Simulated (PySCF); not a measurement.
# ReH4O4+: ligand-field states, part 2 of 2

PySCF 2.14.0. Atoms count from 0. The steps go on from the part before.

## Step 5: Ligand-field states: state-averaged CASSCF (bond length × 1.04)

What the job is given:

```
{"job": {"kind": "lf", "basis": {"metal": "x2c-TZVPall", "ligand": "x2c-SVPall"}, "nevpt": true, "reuse": true}, "charge": 1, "metal": "Re", "open_shell": "d2"}
Re     0.000000     0.000000     0.000000
O      1.074795     1.074795     1.074796
H      0.820879     1.952250     1.386565
O     -1.074795    -1.074795     1.074796
H     -0.820879    -1.952250     1.386565
O     -1.074795     1.074795    -1.074796
H     -1.952250     0.820879    -1.386565
O      1.074795    -1.074795    -1.074796
H      1.952250    -0.820879    -1.386565
```

Level: state-averaged CASSCF of the metal d shell, SC-NEVPT2 on the averaged canonical orbitals, state-interaction spin-orbit coupling.

Standard output:

```text
basis functions 157, electrons 110, active (2e, 5o)
start from the orbitals of the previous structure
stage 1: DIIS on the effective Fock matrix, level shift 0.30
cycle   1  E = -16986.7599150423  dE = -1.699e+04  max|g| = 3.239e+01
cycle   2  E = -16991.6152929030  dE = -4.855e+00  max|g| = 4.542e-01
cycle   3  E = -16991.7700630312  dE = -1.548e-01  max|g| = 9.733e-02
cycle   4  E = -16991.7831302899  dE = -1.307e-02  max|g| = 2.560e-02
cycle   5  E = -16991.7847914507  dE = -1.661e-03  max|g| = 1.516e-02
cycle   6  E = -16991.7851312887  dE = -3.398e-04  max|g| = 1.076e-02
cycle   7  E = -16991.7852474659  dE = -1.162e-04  max|g| = 7.035e-03
cycle   8  E = -16991.7852814918  dE = -3.403e-05  max|g| = 4.328e-03
cycle   9  E = -16991.7852915349  dE = -1.004e-05  max|g| = 2.552e-03
cycle  10  E = -16991.7852944525  dE = -2.918e-06  max|g| = 1.401e-03
cycle  11  E = -16991.7852951973  dE = -7.449e-07  max|g| = 7.272e-04
cycle  12  E = -16991.7852953723  dE = -1.750e-07  max|g| = 3.737e-04
cycle  13  E = -16991.7852954143  dE = -4.201e-08  max|g| = 1.882e-04
cycle  14  E = -16991.7852954249  dE = -1.056e-08  max|g| = 9.266e-05
cycle  15  E = -16991.7852954275  dE = -2.634e-09  max|g| = 4.564e-05
cycle  16  E = -16991.7852954281  dE = -6.294e-10  max|g| = 2.238e-05
cycle  17  E = -16991.7852954283  dE = -1.855e-10  max|g| = 1.082e-05
cycle  18  E = -16991.7852954283  dE = -1.455e-11  max|g| = 5.192e-06
converged average energy = -16991.7852954283

 mult deg   label        CASSCF/cm-1   NEVPT2/cm-1
   3   1   3B                  0.0           0.0
   1   1   1A               4823.1         610.3
   1   1   1B               9366.0        7739.6
   3   2   3E              14041.5       11693.9
   3   1   3A              21015.5       18057.6
   1   2   1E              22939.8       18200.1
   1   1   1A              21734.6       21523.0
   1   1   1A              26266.7       22284.9
   3   2   3E              25736.4       24647.2
   3   1   3B              23921.2       25080.4
   1   2   1E              31771.8       29248.7
   1   1   1B              33703.4       31615.3
   3   1   3A              36719.3       33097.7
   3   2   3E              39622.5       36422.9
   1   1   1B              41321.5       36777.4
   1   1   1B              46463.2       40250.0
   1   1   1A              44698.1       40656.7
   1   2   1E              48330.7       42953.9
   1   1   1A              59878.3       50750.0

spin-orbit levels / cm-1
      0.00  x1  3B 0.90 3E 0.08
    148.03  x2  3B 0.93 3E 0.04
    537.50  x1  1A 0.90 3E 0.05 3A 0.04
   6589.82  x1  1B 0.73 3E 0.23
  13021.47  x1  3E 0.89 3B 0.08
  13212.57  x2  3E 0.93 3B 0.04
  13399.07  x1  3E 0.98
  13591.91  x1  3E 0.89 1A 0.06
  13792.93  x1  3E 0.76 1B 0.22
  19241.39  x2  3A 0.50 1E 0.48
  19377.95  x2  3A 0.47 1E 0.46
  19513.12  x1  3A 0.91 1A 0.03
  19872.95  x1  1A 0.59 3E 0.36
  23356.53  x1  1A 0.92 3E 0.05
  24751.98  x1  3E 0.53 3B 0.36 1B 0.05
  25094.08  x2  3E 0.53 3B 0.40
  25831.10  x1  3E 0.96
  26104.34  x1  3E 0.94 1A 0.04
  26790.78  x2  3B 0.52 3E 0.40
  27069.78  x1  3B 0.55 3E 0.37 1B 0.04
  27477.08  x1  3E 0.49 1A 0.37 3A 0.09
  29780.66  x2  1E 0.82 3A 0.16
  31475.44  x1  1B 0.78 3E 0.21
  35642.73  x1  3A 0.85 3E 0.10
  36206.57  x2  3A 0.77 1E 0.16 3E 0.04
  38207.86  x1  3E 0.92
  38365.73  x1  3E 0.96
  38765.82  x1  3E 0.59 1B 0.33 3B 0.05
  38805.37  x2  3E 0.92 3B 0.03
  39483.26  x1  1B 0.58 3E 0.34 3E 0.05
```

It took 12 s on 1 thread of Intel Xeon Platinum 8488C, shared host; peak memory 0.41 GiB.

Warnings kept with the result: strongly covalent, metal-shell active space is small for this complex.

From this job:

```tsv
quantity	value
spin-orbit constant ζ	2412 cm⁻¹
```

Powder susceptibility:

```tsv
T (K)	χT (cm³ K/mol)	μ(eff)
2	0.010	0.28
20	0.100	0.90
100	0.421	1.83
300	0.541	2.08
```

## Step 6: Ligand-field states: state-averaged CASSCF (bond length × 1.08)

What the job is given:

```
{"job": {"kind": "lf", "basis": {"metal": "x2c-TZVPall", "ligand": "x2c-SVPall"}, "nevpt": true, "reuse": true}, "charge": 1, "metal": "Re", "open_shell": "d2"}
Re     0.000000     0.000000     0.000000
O      1.116133     1.116133     1.116134
H      0.862217     1.993588     1.427903
O     -1.116133    -1.116133     1.116134
H     -0.862217    -1.993588     1.427903
O     -1.116133     1.116133    -1.116134
H     -1.993588     0.862217    -1.427903
O      1.116133    -1.116133    -1.116134
H      1.993588    -0.862217    -1.427903
```

Level: state-averaged CASSCF of the metal d shell, SC-NEVPT2 on the averaged canonical orbitals, state-interaction spin-orbit coupling.

Standard output:

```text
basis functions 157, electrons 110, active (2e, 5o)
start from the orbitals of the previous structure
stage 1: DIIS on the effective Fock matrix, level shift 0.30
cycle   1  E = -16990.8745981950  dE = -1.699e+04  max|g| = 1.381e+01
cycle   2  E = -16991.7315404891  dE = -8.569e-01  max|g| = 2.341e-01
cycle   3  E = -16991.7607704696  dE = -2.923e-02  max|g| = 4.338e-02
cycle   4  E = -16991.7622701202  dE = -1.500e-03  max|g| = 4.094e-02
cycle   5  E = -16991.7641043887  dE = -1.834e-03  max|g| = 1.056e-02
cycle   6  E = -16991.7643170222  dE = -2.126e-04  max|g| = 5.686e-03
cycle   7  E = -16991.7643540728  dE = -3.705e-05  max|g| = 3.933e-03
cycle   8  E = -16991.7643673681  dE = -1.330e-05  max|g| = 2.608e-03
cycle   9  E = -16991.7643713304  dE = -3.962e-06  max|g| = 1.569e-03
cycle  10  E = -16991.7643726663  dE = -1.336e-06  max|g| = 8.813e-04
cycle  11  E = -16991.7643730373  dE = -3.709e-07  max|g| = 4.727e-04
cycle  12  E = -16991.7643731300  dE = -9.278e-08  max|g| = 2.450e-04
cycle  13  E = -16991.7643731534  dE = -2.339e-08  max|g| = 1.254e-04
cycle  14  E = -16991.7643731602  dE = -6.796e-09  max|g| = 6.299e-05
cycle  15  E = -16991.7643731623  dE = -2.074e-09  max|g| = 3.116e-05
cycle  16  E = -16991.7643731628  dE = -5.493e-10  max|g| = 1.483e-05
cycle  17  E = -16991.7643731630  dE = -1.419e-10  max|g| = 7.305e-06
converged average energy = -16991.7643731630

 mult deg   label        CASSCF/cm-1   NEVPT2/cm-1
   3   1   3B                  0.0           0.0
   1   1   1A               5954.1        1483.8
   1   1   1B               9567.4        7924.3
   3   2   3E              12932.8       10762.8
   3   1   3A              19496.8       16861.6
   1   2   1E              21979.0       17453.2
   1   1   1A              21062.1       21057.5
   1   1   1A              25066.3       21199.6
   3   2   3E              23750.7       23230.9
   3   1   3B              21580.9       23248.4
   1   2   1E              30018.4       27956.7
   1   1   1B              31265.9       29764.0
   3   1   3A              33771.1       30714.0
   3   2   3E              36381.0       33703.3
   1   1   1B              38633.1       34678.7
   1   1   1B              43460.6       37839.2
   1   1   1A              41582.6       38194.2
   1   2   1E              44870.8       40100.1
   1   1   1A              56966.9       48056.1

spin-orbit levels / cm-1
      0.00  x1  3B 0.89 3E 0.10
    177.41  x2  3B 0.91 3E 0.05
   1290.54  x1  1A 0.87 3E 0.07 3A 0.06
   6462.14  x1  1B 0.65 3E 0.29 3E 0.03
  12154.43  x1  3E 0.87 3B 0.10
  12426.72  x2  3E 0.91 3B 0.05
  12741.99  x1  3E 0.98
  13010.74  x1  3E 0.85 1A 0.09
  13146.08  x1  3E 0.69 1B 0.28
  18248.79  x2  3A 0.86 1E 0.11
  18565.38  x1  3A 0.88 1A 0.04 3E 0.03
  18673.04  x2  1E 0.80 3A 0.09 3E 0.03
  19170.96  x1  1A 0.51 3E 0.42
  22358.61  x1  1A 0.87 3E 0.09
  23068.08  x1  3E 0.44 3B 0.43 1B 0.06
  23472.63  x2  3B 0.50 3E 0.41 1E 0.03
  24663.14  x1  3E 0.96 1B 0.03
  24914.36  x1  3E 0.89 1A 0.08
  25488.16  x2  3E 0.50 3B 0.40
  25914.30  x1  3B 0.47 3E 0.44 1B 0.06
  26411.11  x1  1A 0.43 3E 0.39 3A 0.12
  28485.09  x2  1E 0.75 3A 0.22
  29481.51  x1  1B 0.73 3E 0.26
  33596.42  x1  3A 0.80 3E 0.13
  34310.09  x2  3A 0.70 1E 0.21 3E 0.05
  35704.40  x1  3E 0.90 3A 0.04
  35945.44  x1  3E 0.95
  36342.94  x2  3E 0.90 3B 0.04 1E 0.03
  36396.77  x1  3E 0.83 1B 0.08 3B 0.07
  37452.33  x1  1B 0.49 3E 0.32 1B 0.10
```

Wall time 13 s (1 thread of Intel Xeon Platinum 8488C, shared host); peak memory 0.41 GiB.

Warnings kept with the result: strongly covalent, metal-shell active space is small for this complex.

In short:

```tsv
quantity	value
spin-orbit constant ζ	2512 cm⁻¹
```

Powder susceptibility:

```tsv
T (K)	χT (cm³ K/mol)	μ(eff)
2	0.007	0.24
20	0.074	0.77
100	0.339	1.65
300	0.497	1.99
```

## Step 7: The runs side by side

From the NEVPT2 states (cm⁻¹; the spread is that of the fitted one-electron ligand-field levels):

```tsv
step	setting	ground state	next state	orbital spread	Racah B	ζ	μ(eff), 300 K
2	as given	1A	3B at 469	24938	482	2270	1.04
5	bond length × 1.04	3B	1A at 610	23798	485	2412	2.08
6	bond length × 1.08	3B	1A at 1484	21815	506	2512	1.99
```

## Step 8: What came out

The summary covers parts 1 to 2.

| quantity | value |
| --- | --- |
| spin-orbit constant ζ (step 2, state-averaged CASSCF) | 2270 cm⁻¹ |
| ground multiplicity, μ(eff) at 300 K (step 2, 4 donors at 1.79 Å) | 1, 1.04 μB |
| ground multiplicity, μ(eff) at 300 K (step 5, 4 donors at 1.86 Å) | 3, 2.08 μB |
| ground multiplicity, μ(eff) at 300 K (step 6, 4 donors at 1.93 Å) | 3, 1.99 μB |

What this shows: In step 2 ζ is 57 % of the free ion's 3999 cm⁻¹: an effective value, diluted by mixing with the ligands. In step 2 the ground spin is not settled: NEVPT2 puts multiplicity 1 lowest, 469 cm⁻¹ below multiplicity 3, and CASSCF favours 3. In step 2, χT goes from 0.00 at 2 K to 0.14 cm³ K/mol at 300 K, as higher levels fill or mix in. Steps 3, 4 are set aside: its active space failed the test for the metal's shell. In step 5 the ground spin is not settled: NEVPT2 puts multiplicity 3 lowest, 610 cm⁻¹ below multiplicity 1, within the method's error. In step 6 the ground spin is not settled: NEVPT2 puts multiplicity 3 lowest, 1484 cm⁻¹ below multiplicity 1, within the method's error. The spread of the ligand-field levels runs from 21815 cm⁻¹ (bond length × 1.08) to 24938 cm⁻¹ (as given); μ(eff) at 300 K: 1.04 to 2.08 μB; the ground multiplicity changes (1, 3). The bonding is strongly covalent, and an active space of the metal's shell alone is small for it, so these values are rough.
